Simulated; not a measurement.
**InO: a trial structure relaxed**

Where does InO go from the start given, wurtzite type (P6_3mc, No. 186)?

Program: an electronic-structure code. Level of theory: DFT r2SCAN, scalar-relativistic, plane waves, PAW. These are calculated values, not measurements.

2 further runs of the same task are left out: 2 set aside as unsound or not needed.

## Step 1: The structure to begin with

Symmetry: P6_3mc, No. 186, hexagonal system. Conventional cell: a = 4.250 Å, b = 4.250 Å, c = 6.807 Å, α = 90.00°, β = 90.00°, γ = 120.00°. In (site symmetry 3m) has 4 O at 2.58 to 2.60 Å as nearest neighbours. Around O (site symmetry 3m) lie 4 In at 2.58 to 2.60 Å.

Coordinates:

```
In O
1.0
     4.25045    0.00000    0.00000
    -2.12522    3.68100    0.00000
     0.00000    0.00000    6.80695
In O
2 2
Direct
  0.33333 0.66667 0.00000
  0.66667 0.33333 0.50000
  0.33333 0.66667 0.38210
  0.66667 0.33333 0.88210
```

## Step 2: Quick check of gap, pressure and forces

File input.yaml:

```yaml
crystal:
  lattice:
    - [4.2504493521, 0.0, 0.0]
    - [-2.125224676, 3.6809971164, 0.0]
    - [0.0, 0.0, 6.8069480596]
  atoms:
    - { symbol: In, position: [0.3333333333, 0.6666666667, 0.0] }
    - { symbol: In, position: [0.6666666667, 0.3333333333, 0.5] }
    - { symbol: O, position: [0.3333333333, 0.6666666667, 0.3821] }
    - { symbol: O, position: [0.6666666667, 0.3333333333, 0.8821] }
basis:
  ecutwfc: 500
kpoints:
  mp_grid: { grid: [6, 6, 4] }
hamiltonian:
  xc: r2scan
scf:
  occupations: { method: gaussian, width: 0.1 }
  lower_state_search: "off"
output:
  forces: true
  stress: true
  eigenvalues: true
```

On the command line:

```bash
> dft run input.yaml --threads 1 --pin off --max-ram 2560MiB --backend cpu --events-out ev --progress --plain --runs-dir out
```

Standard output (excerpt; [...] marks lines left out):

```text
[...]
SCF converged after 7 iterations
Free energy (F): -12357.392468 eV
[...]
E sigma→0 (E₀):  -12357.384838 eV
Entropy (-TS):   -0.015260 eV (-3.815 meV/atom)
Fermi energy:    3.887686 eV
[...]
--- Forces (eV/Å), atoms counted from 1 ---
  atom   1  In    -0.00000000     0.00000000    -0.00878632
  atom   2  In     0.00000000     0.00000000    -0.00878632
  atom   3  O     -0.00000000     0.00000000     0.00860461
  atom   4  O      0.00000000     0.00000000     0.00860461
[...]
--- Stress (GPa, compression-positive) ---
      -15.101515      -0.000000      -0.000000
       -0.000000     -15.101515      -0.000000
       -0.000000      -0.000000     -14.418673
  P = ⅓ Tr σ = -14.8739 GPa (-148.739 kbar)
--- Band table (eV; the first three rows and the last of 21) ---
  k-point 0: bands = ["-14.1380", "-14.1028", "-10.9767", "-10.9709", "-10.9709", "-10.9639", "-10.9639", "-10.9541", "-10.9541", "-10.9269", "-10.9269", "-10.8123", "-0.9264", "0.1211", "1.3977", "1.3977", "1.6583", "1.6583", "1.7047", "3.1858", "6.8481", "9.9334", "9.9334"]
[...]
```

Run time: 12 s. Hardware: 1 thread of Intel Xeon Platinum 8488C (Sapphire Rapids), shared host; peak memory 0.57 GiB.

The probe gives pressure -14.9 GPa, largest force 0.01 eV/Å, gap on this mesh none (metal). With stress or forces this large, a rough relaxation on a coarse mesh goes ahead of the careful one.

## Step 3: A loose first relaxation

Edit input.yaml of step 2 so:

```diff
@@ -23 +23,6 @@
   eigenvalues: true
+relax:
+  adjacent_minimum: "off"
+  f_tol: 0.04
+  max_steps: 70
+  cell: { stress_tol: 0.4 }
```

On the command line:

```bash
> dft run input.yaml --threads 1 --pin off --max-ram 2560MiB --backend cpu --events-out ev --progress --plain --runs-dir out
```

Standard output:

```text
Warning: RAYON_NUM_THREADS=1 ignored (pool sized by the plan → 1); use --threads N
Engine: dft, x86_64-unknown-linux-gnu
Pseudopotentials: kind: paw
Pseudopotential: In, paw, valence charge 13, recommended cutoff 500 eV (meta_gga), In.paw
Pseudopotential: O, paw, valence charge 6, recommended cutoff 500 eV (meta_gga), O.paw
Functional definition: r2SCAN
  parameter k0 = 0.174
  parameter k1 = 0.065
  parameter a1 = 4.9479
  exchange = r2scan_x(k0 = k0, k1 = k1, a1 = a1)
  correlation = r2scan_c
Crystal: 4 atoms, lattice volume = 106.501 Å³
Basis set: ecut = 500 eV, 2707 PW (Γ), exchange–correlation on 128×128×200 points (64 copies of the dense FFT grid, shifted against one another)
Bands: 23, of which v1, the nominal top of the filled ones, is band 19 counted from 1 (18 counted from 0)
Symmetry: 12 space group operations
Space group: P63mc (ITA 186), of the structure as read, at distance tolerance 4.7e-5 Å
k-points: 21 of 144 (time reversal used)
Non-local potential: In, projectors of the file, l = 0: 2, l = 1: 2, l = 2: 2, l = 3: 2
Non-local potential: O, projectors of the file, l = 0: 2, l = 1: 2, l = 2: 1
PAW form: soft (Blöchl's): semilocal exchange-correlation on the pseudo side does not see the compensation charge
PAW frozen core: In, regenerated for the run's functional (the file was generated under x = pbe(κ = 0.804, μ = 0.2195149727645171), c = pbe(β = 0.06672455060314922))
PAW frozen core: O, regenerated for the run's functional (the file was generated under x = pbe(κ = 0.804, μ = 0.2195149727645171), c = pbe(β = 0.06672455060314922))
PAW one-centre angular grid: In, 590 points (default); XC on 289 of its mesh's 2783 points in the sphere
PAW one-centre angular grid: O, 302 points (default); XC on 160 Gauss nodes
Initial density: superposition of atomic densities (neutral atoms: chi_scale 0, normalization atom), corrected by the library's trained network
Initial wavefunctions: pseudopotential atomic-orbital guess
Functional: x = r2scan, c = r2scan; τ floored in thin density (d = 2e-4 eV/Å³)
SCF iter   1: F=-12357.359168 eV  HF=-12357.379990 eV  |F-HF|=2.08e-2  |Δ(HF+E_count)|=         —  Δρ=9.74e-3  dr2=9.48e-2  dr2_τ=2.94e-2  ethr=1.77e-3  ⟨swp⟩=6.0  Hψ=2164  notcnv=0
preconditioner: auto → LDOS  [metal: Δε(μ)=0.088 eV  Ē_g=13.777 eV  σ=0.100 eV  W_gap=0.42  n_scr=22 (ndim 8)  ℏωp=22.2 eV  f_vac=0.130  D(μ)=3.06/eV (n_scr^D=22)  β→1.0]
SCF iter   2: F=-12357.360078 eV  HF=-12357.404887 eV  |F-HF|=4.48e-2  |Δ(HF+E_count)|=   2.49e-2  Δρ=5.42e-3  dr2=4.69e-2  dr2_τ=4.43e-4  ethr=2.49e-4  ⟨swp⟩=2.4  Hψ=1124  notcnv=0  defer=3
SCF iter   3: F=-12357.388921 eV  HF=-12357.393563 eV  |F-HF|=4.64e-3  |Δ(HF+E_count)|=   1.13e-2  Δρ=3.30e-3  dr2=8.78e-3  dr2_τ=3.91e-4  ethr=1.24e-4  ⟨swp⟩=2.0  Hψ=928  notcnv=0  defer=3
SCF iter   4: F=-12357.392381 eV  HF=-12357.392453 eV  |F-HF|=7.17e-5  |Δ(HF+E_count)|=   1.11e-3  Δρ=3.92e-4  dr2=1.34e-4  dr2_τ=3.11e-5  ethr=2.31e-5  ⟨swp⟩=2.0  Hψ=915  notcnv=0  defer=3
SCF iter   5: F=-12357.392461 eV  HF=-12357.392457 eV  |F-HF|=4.39e-6  |Δ(HF+E_count)|=   3.91e-6  Δρ=7.71e-5  dr2=4.69e-6  dr2_τ=5.25e-7  ethr=3.53e-7  ⟨swp⟩=2.0  Hψ=924  notcnv=0  defer=3
SCF iter   6: F=-12357.392467 eV  HF=-12357.392468 eV  |F-HF|=1.10e-6  |Δ(HF+E_count)|=   1.09e-5  Δρ=4.14e-5  dr2=1.70e-6  dr2_τ=2.02e-7  ethr=1.23e-8  ⟨swp⟩=2.0  Hψ=884  notcnv=0  defer=3
SCF iter   7: F=-12357.392468 eV  HF=-12357.392468 eV  |F-HF|=1.61e-8  |Δ(HF+E_count)|=   3.54e-7  Δρ=9.85e-6  dr2=9.47e-8  dr2_τ=7.85e-9  ethr=2.63e-10  ⟨swp⟩=5.6  Hψ=2713  notcnv=0
SCF 1 converged in 7 iterations: F = -12357.392468 eV  dr2 = 9.47e-8
relax step   1: F+E_penalty+E_count = -12357.39246752 eV  Δ(F+E_penalty+E_count) = +0.000e0 eV  max|allowed force component| = 8.695e-3 eV/Å  Δτ_max = 0.0000 Å  P = -14.874 GPa  Ω = 106.501 Å³  (7 SCF iters, dr2 threshold 1.00e-7 eV, accepted)
Crystal: 4 atoms, lattice volume = 91.832 Å³
Basis set: ecut = 500 eV, 2333 PW (Γ), exchange–correlation on 128×128×200 points (64 copies of the dense FFT grid, shifted against one another)
Initial density: handed on by an earlier stage of this run
Initial wavefunctions: those handed on with the density
iter 1 solved again at ethr=1.14e-4 eV; its pass at ethr=3.10e-3 eV (dr2=4.33e-2 eV) is discarded
SCF iter   1: F=-12358.667320 eV  HF=-12358.087700 eV  |F-HF|=5.80e-1  |Δ(HF+E_count)|=         —  Δρ=5.49e-3  dr2=4.09e-2  dr2_τ=3.20e-1  ethr=1.14e-4  ⟨swp⟩=1.0  Hψ=2891  notcnv=0
preconditioner: auto → LDOS  [metal: Δε(μ)=0.088 eV  Ē_g=14.359 eV  σ=0.100 eV  W_gap=0.44  n_scr=22 (ndim 8)  ℏωp=23.9 eV  f_vac=0.056  D(μ)=2.79/eV (n_scr^D=22)  β→1.0]
SCF iter   2: F=-12358.722547 eV  HF=-12358.745949 eV  |F-HF|=2.34e-2  |Δ(HF+E_count)|=   6.58e-1  Δρ=4.67e-3  dr2=2.75e-2  dr2_τ=2.39e-3  ethr=1.08e-4  ⟨swp⟩=3.0  Hψ=1192  notcnv=0
SCF iter   3: F=-12358.735701 eV  HF=-12358.741265 eV  |F-HF|=5.56e-3  |Δ(HF+E_count)|=   4.68e-3  Δρ=2.37e-3  dr2=7.61e-3  dr2_τ=1.67e-4  ethr=7.23e-5  ⟨swp⟩=2.0  Hψ=1075  notcnv=0
SCF iter   4: F=-12358.738210 eV  HF=-12358.740898 eV  |F-HF|=2.69e-3  |Δ(HF+E_count)|=   3.67e-4  Δρ=1.51e-3  dr2=3.18e-3  dr2_τ=2.49e-5  ethr=2.00e-5  ⟨swp⟩=1.0  Hψ=564  notcnv=0
SCF iter   5: F=-12358.740226 eV  HF=-12358.740319 eV  |F-HF|=9.31e-5  |Δ(HF+E_count)|=   5.79e-4  Δρ=3.28e-4  dr2=1.23e-4  dr2_τ=5.52e-6  ethr=8.37e-6  ⟨swp⟩=2.9  Hψ=907  notcnv=0
SCF iter   6: F=-12358.740283 eV  HF=-12358.740302 eV  |F-HF|=1.92e-5  |Δ(HF+E_count)|=   1.68e-5  Δρ=1.57e-4  dr2=2.68e-5  dr2_τ=1.47e-6  ethr=3.25e-7  ⟨swp⟩=2.0  Hψ=803  notcnv=0
SCF iter   7: F=-12358.740298 eV  HF=-12358.740298 eV  |F-HF|=2.64e-7  |Δ(HF+E_count)|=   4.42e-6  Δρ=2.70e-5  dr2=8.07e-7  dr2_τ=2.83e-8  ethr=7.05e-8  ⟨swp⟩=3.0  Hψ=908  notcnv=0
SCF iter   8: F=-12358.740298 eV  HF=-12358.740298 eV  |F-HF|=5.23e-9  |Δ(HF+E_count)|=   1.11e-7  Δρ=4.28e-6  dr2=1.23e-8  dr2_τ=1.14e-9  ethr=1.05e-9  ⟨swp⟩=7.3  Hψ=2224  notcnv=0
SCF 2 converged in 8 iterations: F = -12358.740298 eV  dr2 = 1.23e-8
relax step   2: F+E_penalty+E_count = -12358.74029788 eV  Δ(F+E_penalty+E_count) = -1.348e0 eV  max|allowed force component| = 2.003e-3 eV/Å  Δτ_max = 0.0001 Å  P = -14.036 GPa  Ω = 91.832 Å³  energy of the carried Pulay correction = +2.559e-3 eV  (8 SCF iters, dr2 threshold 4.00e-7 eV, accepted)
Crystal: 4 atoms, lattice volume = 78.631 Å³
Basis set: ecut = 500 eV, 1985 PW (Γ), exchange–correlation on 128×128×200 points (64 copies of the dense FFT grid, shifted against one another)
iter 1 solved again at ethr=8.18e-5 eV; its pass at ethr=3.10e-3 eV (dr2=3.11e-2 eV) is discarded
SCF iter   1: F=-12359.682666 eV  HF=-12359.008814 eV  |F-HF|=6.74e-1  |Δ(HF+E_count)|=         —  Δρ=5.43e-3  dr2=2.95e-2  dr2_τ=3.82e-1  ethr=8.18e-5  ⟨swp⟩=1.4  Hψ=2915  notcnv=0
preconditioner: auto → LDOS  [metal: Δε(μ)=0.024 eV  Ē_g=15.012 eV  σ=0.100 eV  W_gap=0.13  n_scr=22 (ndim 8)  ℏωp=25.8 eV  f_vac=0.023  D(μ)=2.77/eV (n_scr^D=22)  β→1.0]
SCF iter   2: F=-12359.722146 eV  HF=-12359.750513 eV  |F-HF|=2.84e-2  |Δ(HF+E_count)|=   7.42e-1  Δρ=5.63e-3  dr2=3.29e-2  dr2_τ=1.65e-3  ethr=7.76e-5  ⟨swp⟩=3.0  Hψ=1202  notcnv=0
SCF iter   3: F=-12359.736216 eV  HF=-12359.744666 eV  |F-HF|=8.45e-3  |Δ(HF+E_count)|=   5.85e-3  Δρ=3.28e-3  dr2=1.12e-2  dr2_τ=1.64e-4  ethr=7.76e-5  ⟨swp⟩=2.2  Hψ=1078  notcnv=0
SCF iter   4: F=-12359.741799 eV  HF=-12359.743305 eV  |F-HF|=1.51e-3  |Δ(HF+E_count)|=   1.36e-3  Δρ=1.35e-3  dr2=1.62e-3  dr2_τ=1.11e-4  ethr=2.96e-5  ⟨swp⟩=2.1  Hψ=695  notcnv=0
SCF iter   5: F=-12359.742846 eV  HF=-12359.742871 eV  |F-HF|=2.51e-5  |Δ(HF+E_count)|=   4.34e-4  Δρ=2.70e-4  dr2=5.30e-5  dr2_τ=2.06e-6  ethr=4.27e-6  ⟨swp⟩=2.0  Hψ=922  notcnv=0
SCF iter   6: F=-12359.742872 eV  HF=-12359.742876 eV  |F-HF|=4.50e-6  |Δ(HF+E_count)|=   5.21e-6  Δρ=8.36e-5  dr2=6.30e-6  dr2_τ=4.44e-7  ethr=1.40e-7  ⟨swp⟩=3.0  Hψ=889  notcnv=0
SCF iter   7: F=-12359.742875 eV  HF=-12359.742875 eV  |F-HF|=9.16e-8  |Δ(HF+E_count)|=   1.24e-6  Δρ=1.95e-5  dr2=3.57e-7  dr2_τ=2.26e-8  ethr=1.05e-9  ⟨swp⟩=6.0  Hψ=2742  notcnv=0
SCF 3 converged in 7 iterations: F = -12359.742875 eV  dr2 = 3.57e-7
relax step   3: F+E_penalty+E_count = -12359.74287482 eV  Δ(F+E_penalty+E_count) = -1.003e0 eV  max|allowed force component| = 4.265e-2 eV/Å  Δτ_max = 0.0014 Å  P = -9.232 GPa  Ω = 78.631 Å³  energy of the carried Pulay correction = +5.211e-3 eV  (7 SCF iters, dr2 threshold 4.00e-7 eV, accepted)
[... 12 lines left out ...]
relax step   4: F+E_penalty+E_count = -12360.04458067 eV  Δ(F+E_penalty+E_count) = -3.017e-1 eV  max|allowed force component| = 2.398e-2 eV/Å  Δτ_max = 0.0136 Å  P = +3.058 GPa  Ω = 66.920 Å³  energy of the carried Pulay correction = +7.902e-3 eV  (7 SCF iters, dr2 threshold 4.00e-7 eV, accepted)
[... 12 lines left out ...]
relax step   5: F+E_penalty+E_count = -12360.06273081 eV  Δ(F+E_penalty+E_count) = -1.815e-2 eV  max|allowed force component| = 1.275e-1 eV/Å  Δτ_max = 0.0265 Å  P = +0.623 GPa  Ω = 68.445 Å³  energy of the carried Pulay correction = +7.531e-3 eV  (7 SCF iters, dr2 threshold 4.00e-7 eV, accepted)
[... 10 lines left out ...]
relax step   6: F+E_penalty+E_count = -12360.06627642 eV  Δ(F+E_penalty+E_count) = -3.546e-3 eV  max|allowed force component| = 8.785e-3 eV/Å  Δτ_max = 0.0128 Å  P = -0.075 GPa  Ω = 68.958 Å³  energy of the carried Pulay correction = +7.407e-3 eV  (6 SCF iters, dr2 threshold 4.00e-7 eV, accepted)
Basis set: ecut = 500 eV, 1761 PW (Γ), exchange–correlation on 108×108×180 points (64 copies of the dense FFT grid, shifted against one another)
Initial wavefunctions: pseudopotential atomic-orbital guess (no wavefunctions were taken with the density)
iter 1 solved again at ethr=1.67e-7 eV; its pass at ethr=3.10e-3 eV (dr2=6.35e-5 eV) is discarded
SCF iter   1: F=-12360.057206 eV  HF=-12360.057028 eV  |F-HF|=1.78e-4  |Δ(HF+E_count)|=         —  Δρ=9.24e-4  dr2=5.16e-5  dr2_τ=3.32e-4  ethr=1.67e-7  ⟨swp⟩=3.0  Hψ=3536  notcnv=0
preconditioner: auto → Resta (q_TF=auto, 2.470 Å⁻¹)  ε∞=4.1  [insulator: Δε(μ)=0.146 eV  Ē_g=15.571 eV  σ=0.100 eV  W_gap=0.55  n_scr=22 (ndim 8)  ℏωp=27.6 eV  f_vac=0.007  D(μ)=2.35/eV (n_scr^D=22)  ε∞_Penn≈4.1]
SCF iter   2: F=-12360.057208 eV  HF=-12360.057169 eV  |F-HF|=3.84e-5  |Δ(HF+E_count)|=   1.41e-4  Δρ=4.79e-4  dr2=1.46e-5  dr2_τ=2.32e-5  ethr=1.36e-7  ⟨swp⟩=2.7  Hψ=955  notcnv=0
SCF iter   3: F=-12360.057206 eV  HF=-12360.057208 eV  |F-HF|=1.73e-6  |Δ(HF+E_count)|=   3.88e-5  Δρ=6.82e-5  dr2=2.27e-6  dr2_τ=4.20e-7  ethr=3.84e-8  ⟨swp⟩=2.0  Hψ=968  notcnv=0
SCF iter   4: F=-12360.057215 eV  HF=-12360.057214 eV  |F-HF|=4.26e-8  |Δ(HF+E_count)|=   6.32e-6  Δρ=1.13e-5  dr2=2.85e-8  dr2_τ=1.10e-8  ethr=5.98e-9  ⟨swp⟩=2.0  Hψ=640  notcnv=0
SCF iter   5: F=-12360.057215 eV  HF=-12360.057215 eV  |F-HF|=1.76e-10  |Δ(HF+E_count)|=   5.89e-8  Δρ=1.75e-6  dr2=1.37e-9  dr2_τ=2.27e-10  ethr=6.74e-12  ⟨swp⟩=5.8  Hψ=2130  notcnv=0
SCF 7 converged in 5 iterations: F = -12360.057215 eV  dr2 = 1.37e-9
relax step   7: F+E_penalty+E_count = -12360.05721452 eV  Δ(F+E_penalty+E_count) = +9.062e-3 eV  max|allowed force component| = 8.821e-3 eV/Å  Δτ_max = 0.0000 Å  P = -0.069 GPa  Ω = 68.958 Å³  stress off target by 1.12e-1 GPa  SCF on the basis re-selected at this cell (its energy is not comparable with the rows above)  (5 SCF iters)
basis re-selected at this cell: Δ(F+E_penalty+E_count) = +9.062e-3 eV, ΔP = +0.006 GPa vs the last step (what re-selecting the basis moved, of the pressure what is left beyond the Pulay correction that the steps carried, after the strain that the cell walked since its last selection, with what the two solves' SCF thresholds leave and, on support functions, any second-order correction that the steps lacked; it is no measure of the basis error at this ecutwfc). The dense FFT grid was sized anew with the basis: this SCF ran on 27×27×45 points, the steps before it on 32×32×50, so part of this shift can come from that change (see relax.cell in the input reference). This SCF's stress stands 1.12e-1 GPa from its target on what of the cell is left free (relax.cell.stress_tol is 4.00e-1 GPa) and its largest allowed force component is 8.82e-3 eV/Å (relax.f_tol is 4.00e-2 eV/Å): within both
SCF converged after 5 iterations
Free energy (F): -12360.057215 eV
Harris-Foulkes:  -12360.057215 eV  (|F-HF|=1.76e-10)
Internal energy: -12360.045483 eV  (E = F + TS)
E sigma→0 (E₀):  -12360.051349 eV
Entropy (-TS):   -0.011731 eV (-2.933 meV/atom)
Fermi energy:    9.929095 eV
--- Per-component energies (eV) ---
  E_band       = -97.947537
  E_kinetic    = 836.040159
  E_local      = -2986.283062  (includes V_loc(G=0)·N_el)
  E_nonlocal   = 833.224677
  E_hartree    = 1157.413927
  E_xc         = -546.711389
  E_vxc        = -421.792264  (∫ρ·V_xc dr)
  E_paw        = -8690.515560  (= ΣΔE_a)
  E_vpaw       = -701.969051  (= ΣTr[D̂ρ^β])
  E_aug_tail   = 0.001966  (compensation charges beyond the density's cutoff)
  E_vtau       = 28.000990  (kinetic-family band-sum trace: ∫τ·v_τ [+ j·A + Jᵃ·Aᵃ] dr)
  E_ewald      = -2965.083411
  E_core_change = 1.867210  (= ΣΔE_core)
  E_smearing   = -0.011731  (= −TS)
  E_closure    = 0.000000  (closes the sum)
  Σ components = -12360.057215   (vs F -12360.057215, Δ=0.00e0)
--- Forces (eV/Å), atoms counted from 1 ---
  atom   1  In    -0.00000000     0.00000000     0.00883545
  atom   2  In    -0.00000000     0.00000000     0.00883545
  atom   3  O     -0.00000000     0.00000000    -0.00880612
  atom   4  O      0.00000000    -0.00000000    -0.00880612
  max |Σ_I F_I| component: 5.87e-5 eV/Å
--- Stress (GPa, compression-positive) ---
       -0.111805       0.000000       0.000000
        0.000000      -0.111805      -0.000000
        0.000000      -0.000000       0.016648
  P = ⅓ Tr σ = -0.0690 GPa (-0.690 kbar)
--- Band table (eV; the first three rows and the last of 21) ---
  k-point 0: bands = ["-11.3254", "-11.1629", "-6.1593", "-6.1350", "-6.1350", "-6.0860", "-6.0860", "-5.9365", "-5.9365", "-5.8390", "-5.8390", "-5.5370", "1.6974", "5.0974", "5.1139", "5.1139", "5.5560", "5.6073", "5.6073", "9.2409", "12.3823", "17.0973", "17.0973"]
  k-point 1: bands = ["-11.2973", "-11.1822", "-6.1322", "-6.1322", "-6.0982", "-6.0970", "-6.0970", "-5.9180", "-5.9180", "-5.8496", "-5.8496", "-5.6645", "2.0626", "4.0847", "5.1859", "5.1859", "5.5349", "5.5349", "6.6268", "8.8443", "12.8076", "15.9368", "17.1268"]
  k-point 2: bands = ["-11.2354", "-11.2354", "-6.1185", "-6.1185", "-6.1185", "-6.1185", "-5.9136", "-5.9136", "-5.8801", "-5.8801", "-5.8801", "-5.8801", "2.9631", "2.9631", "5.3601", "5.3601", "5.3601", "5.3601", "7.8620", "7.8620", "14.0365", "14.0365", "17.3115"]
  k-point 20: bands = ["-11.1234", "-11.1234", "-6.0235", "-6.0235", "-6.0167", "-6.0167", "-5.9037", "-5.9037", "-5.8732", "-5.8732", "-5.3717", "-5.3717", "2.2426", "2.2426", "3.6714", "3.6714", "4.7871", "4.7871", "11.4074", "11.4074", "12.7168", "12.7168", "12.9834"]
--- Relaxed structure (6 steps of the walk, 6 accepted, 1 SCFs on fresh bases) ---
  F+E_penalty+E_count = -12360.05721452 eV   max|allowed force component| = 8.821e-3 eV/Å   (the final SCF, on the basis selected at the relaxed cell)
  cell:  # Å, volume = 68.9577 Å³
    - [3.6387291788117304, -2.4712884659785366e-11, -7.172181184673201e-17]
    - [-1.8193645893844632, 3.1512319063550045, 3.095959314077011e-17]
    - [-1.1486000832861085e-16, -9.063571765212607e-18, 6.013854218877784]
  atoms:
    - { symbol: In, position: [0.33333333333333326, 0.6666666666666665, 0.004203308246113356] }
    - { symbol: In, position: [0.6666666666666666, 0.33333333333333337, 0.5042033082461134] }
    - { symbol: O, position: [0.33333333333333326, 0.6666666666666665, 0.3778966917538867] }
    - { symbol: O, position: [0.6666666666666666, 0.33333333333333337, 0.8778966917538866] }
```

Wall time 88 s (1 thread of Intel Xeon Platinum 8488C (Sapphire Rapids), shared host); peak memory 0.59 GiB.

Relaxation path:

```
step  energy from step 1 (eV/cell)  largest force component (eV/Å)  pressure (GPa)  volume (Å³)
   1                        0.0000                          0.0087          -14.87       106.50
   2                       -1.3478                          0.0020          -14.04        91.83
   3                       -2.3504                          0.0426           -9.23        78.63
   4                       -2.6521                          0.0240            3.06        66.92
   5                       -2.6703                          0.1275            0.62        68.44
   6                       -2.6738                          0.0088           -0.07        68.96
   7                       -2.6647                          0.0088           -0.07        68.96
```

Step 1 is the start. Step 7 repeats the geometry before it on a plane-wave basis chosen anew for that cell, so its energy need not be comparable with the rows above.

|  | before | after | change |
| --- | --- | --- | --- |
| a (Å) | 4.250 | 3.639 | -14.4 % |
| b (Å) | 4.250 | 3.639 | -14.4 % |
| c (Å) | 6.807 | 6.014 | -11.7 % |
| volume (Å³/atom) | 26.63 | 17.24 | -35.3 % |
| shortest distance (Å) | 2.582 | 2.234 | -13.5 % |
| space group (0.01 Å) | P6_3mc | P6_3mc | same |

Forces and stress were held to the start's 12 operations: a distortion of lower symmetry was not tested.

(Part 1 of 2 ends here.)
